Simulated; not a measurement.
# CsTeC2: one candidate structure, part 3 of 3

Where does CsTeC2 go from the start given, layered alpha-NaFeO2 type (R-3m, No. 166)?

DFT PBE, scalar-relativistic, plane waves, PAW. Earlier steps stand in the parts before.

### 4 The relaxation


Input file input.yaml:

```yaml
crystal:
  lattice:
    - [1.7736509395, 1.0240178473, 7.1116903964]
    - [-1.7736509395, 1.0240178473, 7.1116903964]
    - [0.0, -2.0480356947, 7.1116903964]
  atoms:
    - { symbol: Cs, position: [0.0, 0.0, 0.0] }
    - { symbol: Te, position: [0.5, 0.5, 0.5] }
    - { symbol: C, position: [0.2179197543, 0.2179197543, 0.2179197543] }
    - { symbol: C, position: [0.7820802457, 0.7820802457, 0.7820802457] }
basis:
  ecutwfc: 420
kpoints:
  mp_grid: { grid: [18, 18, 18] }
hamiltonian:
  xc: pbe
scf:
  occupations: { method: gaussian, width: 0.1 }
output:
  forces: true
  stress: true
  eigenvalues: true
relax:
  adjacent_minimum: "off"
  f_tol: 0.01
  max_steps: 80
  cell: { stress_tol: 0.05 }
```

The run is started by

```bash
> dft run input.yaml --threads 1 --pin off --max-ram 2560MiB --backend cpu --events-out ev --progress --plain --runs-dir out
```

Output:

```text
Warning: RAYON_NUM_THREADS=1 ignored (pool sized by the plan → 1); use --threads N
basis.fft_grid_basis auto: the FFT boxes are laid along the combinations [[1, 0, -1], [0, 1, -1], [0, 0, 1]] of the cell's own vectors, 3.547, 3.547 and 7.401 Å long. The dense box has 24×24×50 points. Along the cell's own vectors, as sized, it would have 50×50×50, 4.34 times as many. Of the 12 symmetry operations that the crystal satisfies within crystal.symmetry.tolerance (time reversal apart; of a slab, those that keep its plane) the dense box along the cell's own vectors carries 12, and the one as laid loses 8 of those. basis.fft_grid_basis: typed keeps the cell's own vectors: state it where this run's energies or levels are differenced outside the engine with another run's, or held beside a run that keeps those vectors.
Engine: dft, aarch64-unknown-linux-gnu
Pseudopotentials: kind: paw
Pseudopotential: Cs, paw, valence charge 9, recommended cutoff 420 eV (normal), Cs.paw
Pseudopotential: Te, paw, valence charge 16, recommended cutoff 420 eV (normal), Te.paw
Pseudopotential: C, paw, valence charge 4, recommended cutoff 420 eV (normal), C.paw
Functional definition: PBE
  parameter kappa = 0.804
  parameter beta = 0.06672455060314922
  exchange = pbe_x(kappa = kappa, mu = beta*pi^2/3)
  correlation = pbe_c(beta = beta)
Crystal: 4 atoms, lattice volume = 77.500 Å³
Basis set: ecut = 420 eV, 1493 PW (Γ), FFT grids on a1−a3, a2−a3, a3, exchange–correlation on 48×48×100 points (8 copies of the dense FFT grid, shifted against one another)
Bands: 21, of which v1, the nominal top of the filled ones, is band 17 counted from 1 (16 counted from 0)
Symmetry: 12 space group operations
Space group: R-3m (ITA 166), of the structure as read, at distance tolerance 4.3e-5 Å
k-points: 580 of 5832
Non-local potential: Cs, projectors of the file, l = 0: 3, l = 1: 2, l = 2: 2, l = 3: 2
Non-local potential: Te, projectors of the file, l = 0: 2, l = 1: 2, l = 2: 2, l = 3: 2
Non-local potential: C, projectors of the file, l = 0: 2, l = 1: 2, l = 2: 1
PAW form: soft (Blöchl's): semilocal exchange-correlation on the pseudo side does not see the compensation charge
PAW one-centre angular grid: Cs, 194 points (default); XC on 64 Gauss nodes
PAW one-centre angular grid: Te, 590 points (default); XC on 64 Gauss nodes
PAW one-centre angular grid: C, 110 points (default); XC on 64 Gauss nodes
Initial density: superposition of atomic densities (neutral atoms: chi_scale 0, normalization atom), corrected by the library's trained network
Initial wavefunctions: pseudopotential atomic-orbital guess
Functional: x = pbe(κ = 0.804, μ = 0.2195149727645171), c = pbe(β = 0.06672455060314922)
SCF iter   1: F=—  HF=-13145.300088 eV  |F-HF|=—  |Δ(HF+E_count)|=         —  Δρ=2.98e-3  dr2=6.20e-3  ethr=1.77e-3  ⟨swp⟩=6.1  Hψ=63450  notcnv=0
preconditioner: auto → Kerker (q_TF=auto, 2.366 Å⁻¹)  [metal: Δε(μ)=0.002 eV  Ē_g=9.646 eV  σ=0.100 eV  W_gap=0.01  n_scr=22 (ndim 8)  ℏωp=19.3 eV  f_vac=0.000  D(μ)=3.99/eV (n_scr^D=36)]
SCF iter   2: F=—  HF=-13145.299217 eV  |F-HF|=—  |Δ(HF+E_count)|=   8.71e-4  Δρ=1.67e-3  dr2=2.71e-3  ethr=1.88e-5  ⟨swp⟩=2.4  Hψ=25198  notcnv=0
SCF iter   3: F=—  HF=-13145.299309 eV  |F-HF|=—  |Δ(HF+E_count)|=   9.25e-5  Δρ=4.68e-4  dr2=5.16e-4  ethr=8.21e-6  ⟨swp⟩=3.0  Hψ=22495  notcnv=0
SCF iter   4: F=—  HF=-13145.299250 eV  |F-HF|=—  |Δ(HF+E_count)|=   5.94e-5  Δρ=2.30e-4  dr2=2.09e-4  ethr=1.56e-6  ⟨swp⟩=2.2  Hψ=21829  notcnv=0
SCF iter   5: F=—  HF=-13145.299218 eV  |F-HF|=—  |Δ(HF+E_count)|=   3.20e-5  Δρ=1.04e-4  dr2=3.77e-5  ethr=6.35e-7  ⟨swp⟩=2.0  Hψ=14598  notcnv=0
SCF iter   6: F=—  HF=-13145.299204 eV  |F-HF|=—  |Δ(HF+E_count)|=   1.43e-5  Δρ=4.47e-5  dr2=4.37e-6  ethr=1.14e-7  ⟨swp⟩=2.1  Hψ=14862  notcnv=0
SCF iter   7: F=—  HF=-13145.299203 eV  |F-HF|=—  |Δ(HF+E_count)|=   8.18e-7  Δρ=1.27e-5  dr2=2.34e-7  ethr=1.32e-8  ⟨swp⟩=2.1  Hψ=18174  notcnv=0
SCF iter   8: F=-13145.299203 eV  HF=-13145.299203 eV  |F-HF|=4.76e-9  |Δ(HF+E_count)|=   6.59e-8  Δρ=3.61e-6  dr2=2.10e-8  ethr=3.03e-10  ⟨swp⟩=6.8  Hψ=58253  notcnv=0
SCF 1 converged in 8 iterations: F = -13145.299203 eV  dr2 = 2.10e-8
relax step   1: F+E_penalty+E_count = -13145.29920298 eV  Δ(F+E_penalty+E_count) = +0.000e0 eV  max|allowed force component| = 1.364e-2 eV/Å  Δτ_max = 0.0000 Å  P = -0.127 GPa  Ω = 77.500 Å³  (8 SCF iters, dr2 threshold 1.00e-7 eV, accepted)
Crystal: 4 atoms, lattice volume = 77.211 Å³
Initial density: handed on by an earlier stage of this run
Initial wavefunctions: those handed on with the density
iter 1 solved again at ethr=3.28e-6 eV; its pass at ethr=3.10e-3 eV (dr2=1.08e-3 eV) is discarded
SCF iter   1: F=—  HF=-13145.299999 eV  |F-HF|=—  |Δ(HF+E_count)|=         —  Δρ=5.70e-4  dr2=1.09e-3  ethr=3.28e-6  ⟨swp⟩=2.0  Hψ=73098  notcnv=0
preconditioner: auto → Kerker (q_TF=auto, 2.368 Å⁻¹)  [metal: Δε(μ)=0.003 eV  Ē_g=9.661 eV  σ=0.100 eV  W_gap=0.02  n_scr=22 (ndim 8)  ℏωp=19.4 eV  f_vac=0.000  D(μ)=4.12/eV (n_scr^D=36)]
SCF iter   2: F=—  HF=-13145.299869 eV  |F-HF|=—  |Δ(HF+E_count)|=   1.30e-4  Δρ=3.52e-4  dr2=5.60e-4  ethr=3.28e-6  ⟨swp⟩=1.0  Hψ=12180  notcnv=0
SCF iter   3: F=—  HF=-13145.299747 eV  |F-HF|=—  |Δ(HF+E_count)|=   1.22e-4  Δρ=1.29e-4  dr2=8.26e-5  ethr=1.70e-6  ⟨swp⟩=2.0  Hψ=14464  notcnv=0
SCF iter   4: F=—  HF=-13145.299721 eV  |F-HF|=—  |Δ(HF+E_count)|=   2.58e-5  Δρ=7.10e-5  dr2=1.53e-5  ethr=2.50e-7  ⟨swp⟩=2.0  Hψ=14745  notcnv=0
SCF iter   5: F=—  HF=-13145.299717 eV  |F-HF|=—  |Δ(HF+E_count)|=   4.00e-6  Δρ=2.54e-5  dr2=8.94e-7  ethr=4.63e-8  ⟨swp⟩=2.4  Hψ=16927  notcnv=0
SCF iter   6: F=-13145.299717 eV  HF=-13145.299717 eV  |F-HF|=1.67e-8  |Δ(HF+E_count)|=   8.09e-8  Δρ=6.97e-6  dr2=4.18e-8  ethr=4.05e-10  ⟨swp⟩=4.6  Hψ=57258  notcnv=0
SCF 2 converged in 6 iterations: F = -13145.299717 eV  dr2 = 4.18e-8
relax step   2: F+E_penalty+E_count = -13145.29971715 eV  Δ(F+E_penalty+E_count) = -5.142e-4 eV  max|allowed force component| = 2.182e-2 eV/Å  Δτ_max = 0.0070 Å  P = +0.018 GPa  Ω = 77.211 Å³  energy of the carried Pulay correction = +2.514e-4 eV  (6 SCF iters, dr2 threshold 1.34e-7 eV, accepted)
Crystal: 4 atoms, lattice volume = 77.304 Å³
iter 1 solved again at ethr=4.38e-7 eV; its pass at ethr=3.10e-3 eV (dr2=1.44e-4 eV) is discarded
SCF iter   1: F=—  HF=-13145.299761 eV  |F-HF|=—  |Δ(HF+E_count)|=         —  Δρ=2.35e-4  dr2=1.49e-4  ethr=4.38e-7  ⟨swp⟩=2.3  Hψ=70868  notcnv=0
preconditioner: auto → Kerker (q_TF=auto, 2.367 Å⁻¹)  [metal: Δε(μ)=0.003 eV  Ē_g=9.664 eV  σ=0.100 eV  W_gap=0.02  n_scr=22 (ndim 8)  ℏωp=19.4 eV  f_vac=0.000  D(μ)=4.08/eV (n_scr^D=36)]
SCF iter   2: F=—  HF=-13145.299746 eV  |F-HF|=—  |Δ(HF+E_count)|=   1.57e-5  Δρ=1.38e-4  dr2=7.70e-5  ethr=4.38e-7  ⟨swp⟩=1.0  Hψ=12180  notcnv=0
SCF iter   3: F=—  HF=-13145.299720 eV  |F-HF|=—  |Δ(HF+E_count)|=   2.56e-5  Δρ=4.02e-5  dr2=7.75e-6  ethr=2.33e-7  ⟨swp⟩=2.0  Hψ=14826  notcnv=0
SCF iter   4: F=—  HF=-13145.299715 eV  |F-HF|=—  |Δ(HF+E_count)|=   4.78e-6  Δρ=2.16e-5  dr2=1.40e-6  ethr=2.35e-8  ⟨swp⟩=2.0  Hψ=13610  notcnv=0
SCF iter   5: F=—  HF=-13145.299715 eV  |F-HF|=—  |Δ(HF+E_count)|=   3.25e-7  Δρ=8.87e-6  dr2=1.22e-7  ethr=4.23e-9  ⟨swp⟩=2.1  Hψ=15539  notcnv=0
SCF iter   6: F=-13145.299715 eV  HF=-13145.299715 eV  |F-HF|=9.48e-10  |Δ(HF+E_count)|=   2.10e-9  Δρ=2.68e-6  dr2=6.86e-9  ethr=9.02e-11  ⟨swp⟩=5.8  Hψ=51247  notcnv=0
the search or the solves at the SCF's close seem to have found levels that the self-consistency loop had missed (the run counts 1). By its estimate they hold under 1e-12 electrons; where the run keeps them, the occupations were computed again with them
SCF 3 converged in 6 iterations: F = -13145.299715 eV  dr2 = 6.86e-9
relax step   3: F+E_penalty+E_count = -13145.29971510 eV  Δ(F+E_penalty+E_count) = +2.051e-6 eV  max|allowed force component| = 2.074e-3 eV/Å  Δτ_max = 0.0037 Å  P = +0.001 GPa  Ω = 77.304 Å³  energy of the carried Pulay correction = +1.703e-4 eV  (6 SCF iters, dr2 threshold 2.98e-8 eV, accepted)
Initial wavefunctions: pseudopotential atomic-orbital guess (no wavefunctions were taken with the density)
iter 1 solved again at ethr=4.46e-7 eV; its pass at ethr=3.10e-3 eV (dr2=1.47e-4 eV) is discarded
SCF iter   1: F=—  HF=-13145.299569 eV  |F-HF|=—  |Δ(HF+E_count)|=         —  Δρ=3.25e-5  dr2=3.36e-8  ethr=4.46e-7  ⟨swp⟩=3.0  Hψ=95103  notcnv=0
eigensolver tolerance schedule: the retry pair's looser diagonalisation over-reported the residual by 4377.27 of it (diagonalisation noise at 1.70 of the residual, at the tolerance the schedule requests for it); recorded, not acted on — ethr = c·dr2/N_el stays at c = 1.0e-1
preconditioner: auto → Kerker (q_TF=auto, 2.367 Å⁻¹)  [metal: Δε(μ)=0.002 eV  Ē_g=9.663 eV  σ=0.100 eV  W_gap=0.01  n_scr=22 (ndim 8)  ℏωp=19.4 eV  f_vac=0.000  D(μ)=4.09/eV (n_scr^D=36)]
SCF iter   2: F=—  HF=-13145.299568 eV  |F-HF|=—  |Δ(HF+E_count)|=   6.60e-7  Δρ=1.65e-5  dr2=9.16e-9  ethr=1.02e-10  ⟨swp⟩=3.1  Hψ=28334  notcnv=0
SCF iter   3: F=—  HF=-13145.299571 eV  |F-HF|=—  |Δ(HF+E_count)|=   3.13e-6  Δρ=1.60e-6  dr2=8.06e-10  ethr=2.78e-11  ⟨swp⟩=2.0  Hψ=18201  notcnv=0
SCF iter   4: F=—  HF=-13145.299571 eV  |F-HF|=—  |Δ(HF+E_count)|=   1.99e-8  Δρ=4.05e-7  dr2=1.51e-10  ethr=2.44e-12  ⟨swp⟩=2.0  Hψ=17600  notcnv=0
SCF iter   5: F=-13145.299571 eV  HF=-13145.299571 eV  |F-HF|=5.46e-12  |Δ(HF+E_count)|=  8.02e-10  Δρ=7.50e-8  dr2=1.14e-11  ethr=1.00e-12  ⟨swp⟩=6.2  Hψ=52183  notcnv=0
SCF 4 converged in 5 iterations: F = -13145.299571 eV  dr2 = 1.14e-11
relax step   4: F+E_penalty+E_count = -13145.29957117 eV  Δ(F+E_penalty+E_count) = +1.439e-4 eV  max|allowed force component| = 2.034e-3 eV/Å  Δτ_max = 0.0000 Å  P = -0.002 GPa  Ω = 77.304 Å³  stress off target by 3.05e-3 GPa  SCF on the basis re-selected at this cell (its energy is not comparable with the rows above)  (5 SCF iters)
basis re-selected at this cell: Δ(F+E_penalty+E_count) = +1.439e-4 eV, ΔP = -0.002 GPa vs the last step (what re-selecting the basis moved, of the pressure what is left beyond the Pulay correction that the steps carried, after the strain that the cell walked since its last selection, with what the two solves' SCF thresholds leave and, on support functions, any second-order correction that the steps lacked; it is no measure of the basis error at this ecutwfc). This SCF's stress stands 3.05e-3 GPa from its target on what of the cell is left free (relax.cell.stress_tol is 5.00e-2 GPa) and its largest allowed force component is 2.03e-3 eV/Å (relax.f_tol is 1.00e-2 eV/Å): within both
SCF converged after 5 iterations
Free energy (F): -13145.299571 eV
Harris-Foulkes:  -13145.299571 eV  (|F-HF|=5.46e-12)
Internal energy: -13145.279138 eV  (E = F + TS)
E sigma→0 (E₀):  -13145.289355 eV
Entropy (-TS):   -0.020433 eV (-5.108 meV/atom)
Fermi energy:    10.462173 eV
--- Per-component energies (eV) ---
  E_band       = -223.003678
  E_kinetic    = 491.943920
  E_local      = -2016.469789  (includes V_loc(G=0)·N_el)
  E_nonlocal   = -224.368213
  E_hartree    = 1143.996202
  E_xc         = -393.126963
  E_vxc        = -347.958963  (∫ρ·V_xc dr)
  E_paw        = -9927.427660  (= ΣΔE_a)
  E_vpaw       = -414.142792  (= ΣTr[D̂ρ^β])
  E_aug_tail   = -0.000174  (compensation charges beyond the density's cutoff)
  E_ewald      = -2219.826462
  E_smearing   = -0.020433  (= −TS)
  E_closure    = 0.000000  (closes the sum)
  Σ components = -13145.299571   (vs F -13145.299571, Δ=0.00e0)
--- Forces (eV/Å), atoms counted from 1 ---
  atom   1  Cs     0.00000000     0.00000000    -0.00000000
  atom   2  Te     0.00000000     0.00000000     0.00000000
  atom   3  C     -0.00000000    -0.00000000     0.00203435
  atom   4  C      0.00000000     0.00000000    -0.00203435
  max |Σ_I F_I| component: 6.59e-31 eV/Å
--- Stress (GPa, compression-positive) ---
       -0.003046       0.000000       0.000000
        0.000000      -0.003046      -0.000000
        0.000000      -0.000000       0.001209
  P = ⅓ Tr σ = -0.0016 GPa (-0.016 kbar)
--- Band table (eV; the first three rows and the last of 580) ---
  k-point 0: bands = ["-27.6999", "-27.6844", "-27.6844", "-27.6671", "-27.6671", "-12.4098", "-5.2744", "-0.7051", "2.1586", "2.5963", "2.5963", "6.1281", "8.3722", "8.3722", "9.7088", "9.7088", "10.3703", "10.9262", "11.9314", "12.8969", "14.3554"]
  k-point 1: bands = ["-27.6996", "-27.6844", "-27.6840", "-27.6674", "-27.6670", "-12.3923", "-5.2301", "-0.6685", "2.1625", "2.4585", "2.5690", "6.0289", "8.0098", "8.2038", "9.4786", "9.8315", "10.7532", "10.9932", "12.1342", "13.0393", "14.2585"]
  k-point 2: bands = ["-27.6987", "-27.6846", "-27.6830", "-27.6681", "-27.6664", "-12.3413", "-5.0977", "-0.5605", "2.0715", "2.1885", "2.4916", "5.5961", "7.5583", "7.8351", "8.9860", "10.0634", "10.9584", "11.4326", "12.6089", "13.3881", "14.1720"]
  k-point 579: bands = ["-27.6999", "-27.6844", "-27.6844", "-27.6671", "-27.6671", "-12.4084", "-5.3369", "0.2970", "0.7439", "2.5959", "2.5959", "6.9835", "8.3578", "8.3578", "9.7613", "9.7613", "9.9628", "10.9276", "11.7281", "13.1529", "14.0979"]
--- Relaxed structure (3 steps of the walk, 3 accepted, 1 SCFs on fresh bases) ---
  F+E_penalty+E_count = -13145.29957117 eV   max|allowed force component| = 2.034e-3 eV/Å   (the final SCF, on the basis selected at the relaxed cell)
  cell:  # Å, volume = 77.3040 Å³
    - [1.7695243283271158, 1.0216353472805506, 7.126861681213526]
    - [-1.7695243283271158, 1.0216353472805506, 7.126861681213526]
    - [-2.4330719814227657e-34, -2.043270694611207, 7.126861681206343]
  atoms:
    - { symbol: Cs, position: [2.0327134845336766e-20, 2.0327134845337107e-20, 2.0327134844840686e-20] }
    - { symbol: Te, position: [0.5, 0.5, 0.5] }
    - { symbol: C, position: [0.2180743979464228, 0.2180743979464228, 0.21807439794642283] }
    - { symbol: C, position: [0.781925602053577, 0.781925602053577, 0.7819256020535771] }
```

Wall time 3.1 min (1 thread of Arm Neoverse V2, shared host); peak memory 0.96 GiB.

Relaxation path:

```
step  energy from step 1 (eV/cell)  largest force component (eV/Å)  pressure (GPa)  volume (Å³)
   1                        0.0000                          0.0136           -0.13        77.50
   2                       -0.0005                          0.0218            0.02        77.21
   3                       -0.0005                          0.0021            0.00        77.30
   4                       -0.0004                          0.0020            0.00        77.30
```

Step 1 is the start. Step 4 repeats the geometry before it on a plane-wave basis chosen anew for that cell, so its energy need not be comparable with the rows above.

Lengths and angles in the start's conventional setting:

|  | before | after | change |
| --- | --- | --- | --- |
| a (Å) | 3.547 | 3.539 | -0.2 % |
| b (Å) | 3.547 | 3.539 | -0.2 % |
| c (Å) | 21.335 | 21.381 | +0.2 % |
| volume (Å³/atom) | 19.37 | 19.33 | -0.3 % |
| shortest distance (Å) | 2.322 | 2.320 | -0.1 % |
| space group (0.01 Å) | R-3m | R-3m | same |

Forces and stress were held to the start's 12 operations: a distortion of lower symmetry was not tested.

### 5 Variant: xc revpbe, ecutwfc left out

Input file input.yaml:

```yaml
crystal:
  lattice:
    - [1.7695243283, 1.0216353473, 7.1268616812]
    - [-1.7695243283, 1.0216353473, 7.1268616812]
    - [0.0, -2.0432706946, 7.1268616812]
  atoms:
    - { symbol: Cs, position: [0.0, 0.0, 0.0] }
    - { symbol: Te, position: [0.5, 0.5, 0.5] }
    - { symbol: C, position: [0.2180743979, 0.2180743979, 0.2180743979] }
    - { symbol: C, position: [0.7819256021, 0.7819256021, 0.7819256021] }
kpoints:
  mp_grid: { grid: [18, 18, 18] }
hamiltonian:
  xc: revpbe
scf:
  occupations: { method: gaussian, width: 0.1 }
output:
  forces: true
  eigenvalues: true
  stress: true
```

The run is started by

```bash
> dft run input.yaml --threads 1 --pin off --max-ram 2560MiB --backend cpu --events-out ev --progress --plain --runs-dir out
```

Output, cut to the lines that bear on the results:

```text
Warning: RAYON_NUM_THREADS=1 ignored (pool sized by the plan → 1); use --threads N
[...]
[... 4 set-up lines as earlier in the session ...]
Functional definition: revPBE
[...]
Crystal: 4 atoms, lattice volume = 77.304 Å³
[...]
  atom   1  Cs     0.00000000     0.00000000    -0.00000000
  atom   2  Te    -0.00000000     0.00000000    -0.00000000
  atom   3  C      0.00000000    -0.00000000     0.02815822
  atom   4  C      0.00000000     0.00000000    -0.02815822
[...]
--- Stress (GPa, compression-positive) ---
        1.655133       0.000000       0.000000
        0.000000       1.655133       0.000000
        0.000000       0.000000       1.550370
  P = ⅓ Tr σ = 1.6202 GPa (16.202 kbar)
--- Band table (eV; the first three rows and the last of 580) ---
[... band rows left out ...]
[...]
```

Wall time 46 s (1 thread of Arm Neoverse V2, shared host); peak memory 0.9 GiB.

| run | ending | energy change | pressure (GPa) | gap (eV) | force (eV/Å) | cycles | time |
| --- | --- | --- | --- | --- | --- | --- | --- |
| step 4 | converged | - | 0.0 | 0.00 | 0.00 | - | 3.1 min |
| variant | converged | not comparable | 1.6 | 0.00 | 0.03 | 8 | 46 s |

A change of functional puts the total energy on another scale; the pressure goes from 0.0 to 1.6 GPa and the largest force goes from 0.00 to 0.03 eV/Å. At this fixed cell a higher pressure means that this functional prefers a larger volume than the reference.

### 6 Results

The summary covers parts 1 to 3. Changes of volume or cell count from the first structure of part 1.

Formation energies count from the elements, computed with the same settings in runs not shown here.

```
                          quantity                                                                        value
               cell (conventional)  a = 3.539 Å, b = 3.539 Å, c = 21.381 Å, α = 90.00°, β = 90.00°, γ = 120.00°
                       space group                                                               R-3m (No. 166)
                            volume                                                                19.33 Å³/atom
                   gap on the mesh                                                                 none (metal)
formation energy from the elements                                                               +1.830 eV/atom
```

In words: The space group stayed R-3m, and from the first guess the volume went from 22.92 to 19.33 Å³/atom. The formation energy of +1.83 eV/atom is positive, so the elements lie lower than this structure; another structure of the compound can lie lower. The runs treat Te without spin-orbit coupling.
